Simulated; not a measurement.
**216-atom supercell of rocksalt YN**

What do PBEsol, HSE06 and r²SCAN give for the perfect crystal in this cell, and at what cost?

Program: an electronic-structure code, PAW, plane waves. These are calculated values, not measurements.

## 1. The system as built

216 atoms (108 N, 108 Y); a = 14.569 Å, b = 14.569 Å, c = 14.569 Å, α = 90.00°, β = 90.00°, γ = 90.00°.

Plan of the steps: (2) PBEsol single point at the single k point (¼, ¼, ¼), on 1 × data-centre GPU with 8 threads; (3) HSE06 single point at the single k point (¼, ¼, ¼), on 1 × data-centre GPU with 8 threads; (4) r²SCAN single point at the single k point (¼, ¼, ¼), on 1 × data-centre GPU with 8 threads.

## 2. PBEsol on the given atoms

in.yaml reads:

```yaml
crystal:
  lattice:
    - [14.569343, 0.000000, 0.000000]
    - [0.000000, 14.569343, 0.000000]
    - [0.000000, 0.000000, 14.569343]
  atoms:
    - { symbol: N, position: [0.166667, 0.000000, 0.000000] }
    - { symbol: N, position: [0.166667, 0.000000, 0.333333] }
    - { symbol: N, position: [0.166667, 0.000000, 0.666667] }
    - { symbol: N, position: [0.166667, 0.333333, 0.000000] }
    # ... 212 atom lines left out here ...
  symmetry: { detect: false }
kpoints:
  mp_grid: { grid: [1, 1, 1], shift: [0.25, 0.25, 0.25] }
hamiltonian:
  xc: pbesol
scf:
  occupations: { method: fermi_dirac, width: 0.01 }
output:
  forces: true
  eigenvalues: true
  stress: true
  populations: true
  eigenstates: { kpoints: [[0.25, 0.25, 0.25]], e_range: [-6.0, 6.0], localisation: true }
```

What it wrote:

```text
Pseudopotentials: kind: paw
Functional definition: PBEsol
  exchange = pbesol_x
  correlation = pbesol_c
Crystal: 216 atoms, lattice volume = 3092.573 Å³
Basis set: ecut = 420 eV, 60269 PW (Γ), exchange–correlation on 200×200×200 points (8 copies of the dense FFT grid, shifted against one another)
Bands: 1080, of which v1, the nominal top of the filled ones, is band 864 counted from 1 (863 counted from 0)
Symmetry: 1 space group operations
k-points: 1
Non-local potential: N, projectors of the file, l = 0: 2, l = 1: 2, l = 2: 1
Non-local potential: Y, projectors of the file, l = 0: 3, l = 1: 2, l = 2: 2, l = 3: 1
PAW form: soft (Blöchl's): semilocal exchange-correlation on the pseudo side does not see the compensation charge
PAW frozen core: N, regenerated for the run's functional, and the local potential with it (the file was generated under x = pbe(κ = 0.804, μ = 0.2195149727645171), c = pbe(β = 0.06672455060314922))
PAW frozen core: Y, regenerated for the run's functional, and the local potential with it (the file was generated under x = pbe(κ = 0.804, μ = 0.2195149727645171), c = pbe(β = 0.06672455060314922))
PAW one-centre angular grid: N, 110 points (default); XC on 64 Gauss nodes
PAW one-centre angular grid: Y, 590 points (default); XC on 64 Gauss nodes
Initial density: superposition of atomic densities (neutral atoms: chi_scale 0, normalization atom), corrected by the library's trained network
Initial wavefunctions: pseudopotential atomic-orbital guess
Functional: x = pbesol(κ = 0.804, μ = 0.12345679012345678), c = pbesol(β = 0.046)
SCF iter   1: F=—  HF=-451143.883491 eV  |F-HF|=—  |Δ(HF+E_count)|=         —  Δρ=1.43e-2  dr2=7.40e0  ethr=1.77e-3  ⟨swp⟩=5.0  Hψ=3674  notcnv=0  defer=68
preconditioner: auto → Resta (q_TF=auto, 2.476 Å⁻¹)  ε∞=3.8  [insulator: Δε(μ)=0.742 eV  Ē_g=15.493 eV  σ=0.010 eV  W_gap=1.00  n_scr=750 (ndim 8)  ℏωp=26.0 eV  f_vac=0.000  D(μ)=0.00/eV (n_scr^D=0)  ε∞_Penn≈3.8]
SCF iter   2: F=—  HF=-451142.271995 eV  |F-HF|=—  |Δ(HF+E_count)|=    1.61e0  Δρ=3.49e-3  dr2=5.01e-1  ethr=4.28e-4  ⟨swp⟩=2.0  Hψ=1538  notcnv=0  defer=178
SCF iter   3: F=—  HF=-451142.167127 eV  |F-HF|=—  |Δ(HF+E_count)|=   1.05e-1  Δρ=7.33e-4  dr2=1.12e-2  ethr=2.90e-5  ⟨swp⟩=2.0  Hψ=1314  notcnv=0  defer=207
SCF iter   4: F=—  HF=-451142.165400 eV  |F-HF|=—  |Δ(HF+E_count)|=   1.73e-3  Δρ=1.18e-4  dr2=3.65e-4  ethr=6.48e-7  ⟨swp⟩=2.0  Hψ=1195  notcnv=0  defer=207
SCF iter   5: F=—  HF=-451142.164853 eV  |F-HF|=—  |Δ(HF+E_count)|=   5.47e-4  Δρ=2.23e-5  dr2=7.82e-6  ethr=2.11e-8  ⟨swp⟩=2.0  Hψ=1305  notcnv=0  defer=207
SCF iter   6: F=—  HF=-451142.159803 eV  |F-HF|=—  |Δ(HF+E_count)|=   5.05e-3  Δρ=6.18e-6  dr2=5.02e-7  ethr=4.53e-10  ⟨swp⟩=2.0  Hψ=1737  notcnv=0  defer=207
SCF iter   7: F=-451142.159803 eV  HF=-451142.159803 eV  |F-HF|=2.36e-8  |Δ(HF+E_count)|=   1.86e-7  Δρ=2.16e-6  dr2=5.16e-8  ethr=5.79e-12  ⟨swp⟩=13.0  Hψ=4710  notcnv=0
SCF 1 converged in 7 iterations: F = -451142.159803 eV  dr2 = 5.16e-8
NSCF: frozen V_eff on 1 k-points
SCF converged after 7 iterations
Free energy (F): -451142.159803 eV
Harris-Foulkes:  -451142.159803 eV  (|F-HF|=2.36e-8)
Internal energy: -451142.159803 eV  (E = F + TS)
E sigma→0 (E₀):  -451142.159803 eV
Fermi energy:    12.281048 eV
--- Per-component energies (eV) ---
  E_band       = -5019.500679
  E_kinetic    = 47237.703724
  E_local      = -64210.872124  (includes V_loc(G=0)·N_el)
  E_nonlocal   = 10428.382354
  E_hartree    = 19693.728483
  E_xc         = -25229.126087
  E_vxc        = -29950.851838  (∫ρ·V_xc dr)
  E_paw        = -312710.151993  (= ΣΔE_a)
  E_vpaw       = -7911.357690  (= ΣTr[D̂ρ^β])
  E_aug_tail   = 0.010190  (compensation charges beyond the density's cutoff)
  E_ewald      = -126370.936483
  E_core_change = 19.102132  (= ΣΔE_core)
  E_smearing   = -0.000000  (= −TS)
  E_closure    = -0.000000  (closes the sum)
  Σ components = -451142.159803   (vs F -451142.159803, Δ=0.00e0)
--- Forces (eV/Å), atoms counted from 1 ---
  atom   1  N     -0.00003039     0.00000139    -0.00000054
  atom   2  N     -0.00003048     0.00000012     0.00003189
  atom   3  N     -0.00003100    -0.00000181    -0.00003135
  atom   4  N     -0.00003163     0.00002855     0.00000104
  atom   5  N     -0.00003175     0.00003023     0.00003073
  atom   6  N     -0.00003312     0.00003009    -0.00003177
  atom   7  N     -0.00003189    -0.00002988    -0.00000047
  atom   8  N     -0.00003156    -0.00003024     0.00003428
  atom   9  N     -0.00003216    -0.00002831    -0.00003378
  atom  10  N     -0.00000012     0.00000035     0.00000001
  atom  11  N     -0.00000001    -0.00000052     0.00003132
  atom  12  N     -0.00000018    -0.00000243    -0.00003124
  atom  13  N     -0.00000051     0.00002772     0.00000164
  atom  14  N     -0.00000103     0.00002868     0.00002947
  atom  15  N     -0.00000012     0.00002887    -0.00003109
  atom  16  N      0.00000027    -0.00002793    -0.00000003
  atom  17  N     -0.00000080    -0.00002802     0.00003277
  atom  18  N     -0.00000072    -0.00002645    -0.00003263
  atom  19  N      0.00003062     0.00000032    -0.00000022
  atom  20  N      0.00003062    -0.00000016     0.00003205
  atom  21  N      0.00003113    -0.00000158    -0.00003174
  atom  22  N      0.00003220     0.00002891     0.00000040
  atom  23  N      0.00003288     0.00002924     0.00003106
  atom  24  N      0.00003321     0.00002978    -0.00003131
  atom  25  N      0.00003170    -0.00002914    -0.00000061
  atom  26  N      0.00003239    -0.00002885     0.00003323
  atom  27  N      0.00003287    -0.00002806    -0.00003246
  atom  28  N      0.00000058    -0.00003115     0.00000033
  atom  29  N      0.00000031    -0.00003099     0.00003134
  atom  30  N      0.00000051    -0.00003202    -0.00003164
  atom  31  N      0.00000047    -0.00000065     0.00000033
  atom  32  N      0.00000145     0.00000050     0.00003277
  atom  33  N      0.00000088     0.00000146    -0.00003301
  atom  34  N     -0.00000034     0.00003189    -0.00000092
  atom  35  N     -0.00000001     0.00003067     0.00003378
  atom  36  N      0.00000066     0.00003066    -0.00003272
  atom  37  N      0.00002975    -0.00003217     0.00000120
  atom  38  N      0.00002923    -0.00003222     0.00002964
  atom  39  N      0.00002863    -0.00003417    -0.00003084
  atom  40  N      0.00002889    -0.00000111     0.00000116
  atom  41  N      0.00002768     0.00000078     0.00003154
  atom  42  N      0.00002739     0.00000231    -0.00003263
  atom  43  N      0.00003080     0.00003345    -0.00000097
  atom  44  N      0.00003003     0.00003164     0.00003318
  atom  45  N      0.00002919     0.00003187    -0.00003203
  atom  46  N     -0.00003050    -0.00003269     0.00000069
  atom  47  N     -0.00002949    -0.00003319     0.00003061
  atom  48  N     -0.00002912    -0.00003415    -0.00003137
  atom  49  N     -0.00002915    -0.00000023     0.00000043
  atom  50  N     -0.00002901     0.00000093     0.00003140
  atom  51  N     -0.00002827     0.00000179    -0.00003179
  atom  52  N     -0.00003032     0.00003296    -0.00000036
  atom  53  N     -0.00002975     0.00003230     0.00003276
  atom  54  N     -0.00002981     0.00003233    -0.00003244
  atom  55  N      0.00000014     0.00000074    -0.00002930
  atom  56  N      0.00000001    -0.00000154     0.00000082
  atom  57  N      0.00000022    -0.00000045     0.00002853
  atom  58  N      0.00000093     0.00002973    -0.00002942
  atom  59  N      0.00000089     0.00003115    -0.00000011
  atom  60  N      0.00000040     0.00002987     0.00002972
  atom  61  N      0.00000021    -0.00003051    -0.00002828
  atom  62  N      0.00000118    -0.00002943     0.00000074
  atom  63  N     -0.00000017    -0.00002932     0.00002749
  atom  64  N      0.00003064     0.00000134    -0.00002944
  atom  65  N      0.00002982    -0.00000187     0.00000043
  atom  66  N      0.00003009    -0.00000075     0.00002909
  atom  67  N      0.00002919     0.00002830    -0.00002962
  atom  68  N      0.00002785     0.00002995    -0.00000138
  atom  69  N      0.00002856     0.00002845     0.00003109
  atom  70  N      0.00002950    -0.00002960    -0.00002789
  atom  71  N      0.00002797    -0.00002804     0.00000022
  atom  72  N      0.00002924    -0.00002747     0.00002783
  atom  73  N     -0.00003066     0.00000003    -0.00002963
  atom  74  N     -0.00002984    -0.00000189     0.00000036
  atom  75  N     -0.00003028    -0.00000101     0.00002924
  atom  76  N     -0.00003012     0.00002831    -0.00003001
  atom  77  N     -0.00002864     0.00002888    -0.00000051
  atom  78  N     -0.00002875     0.00002859     0.00003063
  atom  79  N     -0.00002968    -0.00002833    -0.00002900
  atom  80  N     -0.00002911    -0.00002694     0.00000026
  atom  81  N     -0.00002904    -0.00002747     0.00002871
  atom  82  N     -0.00003034    -0.00003098    -0.00002975
  atom  83  N     -0.00003202    -0.00003219    -0.00000037
  atom  84  N     -0.00003131    -0.00003245     0.00002986
  atom  85  N     -0.00003204    -0.00000115    -0.00002803
  atom  86  N     -0.00003313     0.00000239    -0.00000045
  atom  87  N     -0.00003281     0.00000028     0.00002848
  atom  88  N     -0.00003108     0.00003205    -0.00002854
  atom  89  N     -0.00003155     0.00002979     0.00000162
  atom  90  N     -0.00003101     0.00003210     0.00002695
  atom  91  N     -0.00000099    -0.00003230    -0.00003019
  atom  92  N      0.00000007    -0.00003416    -0.00000101
  atom  93  N     -0.00000041    -0.00003387     0.00003113
  atom  94  N     -0.00000093    -0.00000088    -0.00002910
  atom  95  N     -0.00000093     0.00000247    -0.00000058
  atom  96  N     -0.00000020     0.00000084     0.00002979
  atom  97  N      0.00000035     0.00003336    -0.00002917
  atom  98  N     -0.00000008     0.00003165     0.00000090
  atom  99  N     -0.00000029     0.00003311     0.00002843
  atom 100  N      0.00003129    -0.00003182    -0.00002936
  atom 101  N      0.00003190    -0.00003272    -0.00000037
  atom 102  N      0.00003174    -0.00003244     0.00002985
  atom 103  N      0.00003298    -0.00000031    -0.00002908
  atom 104  N      0.00003418     0.00000188     0.00000022
  atom 105  N      0.00003306     0.00000066     0.00002899
  atom 106  N      0.00003083     0.00003224    -0.00002876
  atom 107  N      0.00003179     0.00003106     0.00000096
  atom 108  N      0.00003142     0.00003194     0.00002810
  atom 109  Y      0.00000121     0.00000046    -0.00000005
  atom 110  Y      0.00000131     0.00000034     0.00006387
  atom 111  Y     -0.00000065    -0.00000029    -0.00006381
  atom 112  Y      0.00000054     0.00006157     0.00000003
  atom 113  Y      0.00000084     0.00006294     0.00006274
  atom 114  Y      0.00000038     0.00006175    -0.00006243
  atom 115  Y      0.00000112    -0.00006204    -0.00000011
  atom 116  Y      0.00000081    -0.00006286     0.00006380
  atom 117  Y     -0.00000068    -0.00006201    -0.00006398
  atom 118  Y      0.00006060    -0.00000037     0.00000060
  atom 119  Y      0.00006262    -0.00000033     0.00006398
  atom 120  Y      0.00006261     0.00000004    -0.00006406
  atom 121  Y      0.00006166     0.00006263     0.00000077
  atom 122  Y      0.00006268     0.00006369     0.00006448
  atom 123  Y      0.00006234     0.00006312    -0.00006432
  atom 124  Y      0.00006157    -0.00006186     0.00000134
  atom 125  Y      0.00006291    -0.00006256     0.00006245
  atom 126  Y      0.00006225    -0.00006304    -0.00006389
  atom 127  Y     -0.00006185     0.00000003    -0.00000020
  atom 128  Y     -0.00006349    -0.00000068     0.00006377
  atom 129  Y     -0.00006227    -0.00000139    -0.00006402
  atom 130  Y     -0.00006165     0.00006100     0.00000013
  atom 131  Y     -0.00006254     0.00006360     0.00006406
  atom 132  Y     -0.00006250     0.00006273    -0.00006433
  atom 133  Y     -0.00006318    -0.00006147    -0.00000062
  atom 134  Y     -0.00006355    -0.00006284     0.00006473
  atom 135  Y     -0.00006245    -0.00006216    -0.00006495
  atom 136  Y     -0.00006368    -0.00006465    -0.00000033
  atom 137  Y     -0.00006479    -0.00006500     0.00006473
  atom 138  Y     -0.00006402    -0.00006377    -0.00006488
  atom 139  Y     -0.00006308     0.00000126    -0.00000065
  atom 140  Y     -0.00006427     0.00000046     0.00006398
  atom 141  Y     -0.00006292    -0.00000033    -0.00006383
  atom 142  Y     -0.00006287     0.00006289     0.00000084
  atom 143  Y     -0.00006383     0.00006453     0.00006343
  atom 144  Y     -0.00006370     0.00006321    -0.00006417
  atom 145  Y      0.00000083    -0.00006349    -0.00000007
  atom 146  Y      0.00000063    -0.00006502     0.00006419
  atom 147  Y     -0.00000107    -0.00006406    -0.00006448
  atom 148  Y     -0.00000055     0.00000126    -0.00000061
  atom 149  Y      0.00000110     0.00000094     0.00006382
  atom 150  Y     -0.00000100    -0.00000003    -0.00006332
  atom 151  Y      0.00000017     0.00006222     0.00000112
  atom 152  Y      0.00000087     0.00006447     0.00006319
  atom 153  Y      0.00000013     0.00006378    -0.00006395
  atom 154  Y      0.00006273    -0.00006332     0.00000061
  atom 155  Y      0.00006419    -0.00006390     0.00006378
  atom 156  Y      0.00006416    -0.00006403    -0.00006452
  atom 157  Y      0.00006333     0.00000050     0.00000065
  atom 158  Y      0.00006361     0.00000050     0.00006387
  atom 159  Y      0.00006350     0.00000025    -0.00006410
  atom 160  Y      0.00006317     0.00006340     0.00000123
  atom 161  Y      0.00006368     0.00006425     0.00006304
  atom 162  Y      0.00006367     0.00006373    -0.00006370
  atom 163  Y     -0.00006377    -0.00000110    -0.00006250
  atom 164  Y     -0.00006341     0.00000083    -0.00000105
  atom 165  Y     -0.00006390    -0.00000006     0.00006315
  atom 166  Y     -0.00006383     0.00006200    -0.00006283
  atom 167  Y     -0.00006210     0.00006091     0.00000039
  atom 168  Y     -0.00006412     0.00006256     0.00006248
  atom 169  Y     -0.00006366    -0.00006165    -0.00006458
  atom 170  Y     -0.00006474    -0.00006211    -0.00000020
  atom 171  Y     -0.00006466    -0.00006229     0.00006383
  atom 172  Y     -0.00000050    -0.00000026    -0.00006053
  atom 173  Y     -0.00000040     0.00000175    -0.00000077
  atom 174  Y      0.00000033     0.00000105     0.00006122
  atom 175  Y     -0.00000017     0.00006149    -0.00006169
  atom 176  Y      0.00000017     0.00006120     0.00000065
  atom 177  Y      0.00000048     0.00006265     0.00006170
  atom 178  Y     -0.00000144    -0.00006196    -0.00006300
  atom 179  Y      0.00000134    -0.00006278    -0.00000040
  atom 180  Y      0.00000043    -0.00006314     0.00006290
  atom 181  Y      0.00006373    -0.00000008    -0.00006236
  atom 182  Y      0.00006392     0.00000128     0.00000105
  atom 183  Y      0.00006413     0.00000037     0.00006179
  atom 184  Y      0.00006414     0.00006237    -0.00006263
  atom 185  Y      0.00006240     0.00006217     0.00000108
  atom 186  Y      0.00006442     0.00006290     0.00006252
  atom 187  Y      0.00006415    -0.00006231    -0.00006354
  atom 188  Y      0.00006297    -0.00006314     0.00000106
  atom 189  Y      0.00006428    -0.00006235     0.00006240
  atom 190  Y     -0.00000068    -0.00006447    -0.00006244
  atom 191  Y      0.00000104    -0.00006573    -0.00000001
  atom 192  Y      0.00000076    -0.00006407     0.00006199
  atom 193  Y     -0.00000071     0.00000094    -0.00006125
  atom 194  Y      0.00000013     0.00000215    -0.00000070
  atom 195  Y      0.00000069     0.00000102     0.00006192
  atom 196  Y      0.00000072     0.00006321    -0.00006200
  atom 197  Y      0.00000172     0.00006340     0.00000045
  atom 198  Y      0.00000111     0.00006354     0.00006188
  atom 199  Y      0.00006268    -0.00006437    -0.00006344
  atom 200  Y      0.00006191    -0.00006424     0.00000150
  atom 201  Y      0.00006266    -0.00006406     0.00006204
  atom 202  Y      0.00006267     0.00000161    -0.00006240
  atom 203  Y      0.00006231     0.00000021     0.00000118
  atom 204  Y      0.00006299     0.00000065     0.00006178
  atom 205  Y      0.00006189     0.00006286    -0.00006273
  atom 206  Y      0.00006138     0.00006465     0.00000084
  atom 207  Y      0.00006198     0.00006419     0.00006277
  atom 208  Y     -0.00006282    -0.00006425    -0.00006408
  atom 209  Y     -0.00006328    -0.00006389    -0.00000052
  atom 210  Y     -0.00006330    -0.00006424     0.00006381
  atom 211  Y     -0.00006239     0.00000004    -0.00006149
  atom 212  Y     -0.00006251     0.00000106    -0.00000106
  atom 213  Y     -0.00006309     0.00000074     0.00006213
  atom 214  Y     -0.00006254     0.00006330    -0.00006278
  atom 215  Y     -0.00006263     0.00006235     0.00000018
  atom 216  Y     -0.00006209     0.00006343     0.00006285
  max |Σ_I F_I| component: 3.57e-6 eV/Å
--- Stress (GPa, compression-positive) ---
       -0.037889      -0.117729      -0.117729
       -0.117729      -0.037889      -0.117729
       -0.117729      -0.117729      -0.037889
  P = ⅓ Tr σ = -0.0379 GPa (-0.379 kbar)
--- Band table (eV) ---
  k-point 0: bands = [... 852 lower levels ..., "11.5313", "11.5313", "11.5313", "11.5652", "11.5652", "11.5652", "11.6323", "11.6354", "11.6354", "11.6354", "11.8451", "11.8451", "12.7210", "12.7210", "12.7210", "12.9268", "12.9268", "12.9268", "13.3756", "13.3756", "13.3756", "13.8314", "13.8314", "13.8314", ... 204 higher levels ...]
--- Löwdin populations: 216 sites ---
  site symbol       q [e]
     0      N      5.7134
     1      N      5.7134
[... 214 atoms left out ...]
  spilling = 0.003113 (of n_electrons = 1728.000000)
```

Wall time 73 s (1 × data-centre GPU with 8 threads, shared host); peak host memory 8.4 GiB.

Spacing of the frontier levels at the single k point (¼, ¼, ¼): 0.88 eV (11.845 to 12.721 eV).

The states next to the gap (eigenstates.tsv), from the top filled level:

| level (eV) | spin | filling | atoms sharing it | main element | its share | largest atom |
| --- | --- | --- | --- | --- | --- | --- |
| 0.00 | both | 2.00 | 132.4 | N | 0.90 | – |
| 0.00 | both | 2.00 | 132.4 | N | 0.90 | – |
| 0.88 | both | 0.00 | 209.0 | Y | 0.54 | – |
| 0.88 | both | 0.00 | 209.2 | Y | 0.54 | – |
| 0.88 | both | 0.00 | 213.3 | Y | 0.54 | – |
| 1.08 | both | 0.00 | 209.4 | Y | 0.58 | – |
| 1.08 | both | 0.00 | 209.4 | Y | 0.58 | – |
| 1.08 | both | 0.00 | 209.7 | Y | 0.58 | – |

(Continued in part 2 of 3.)
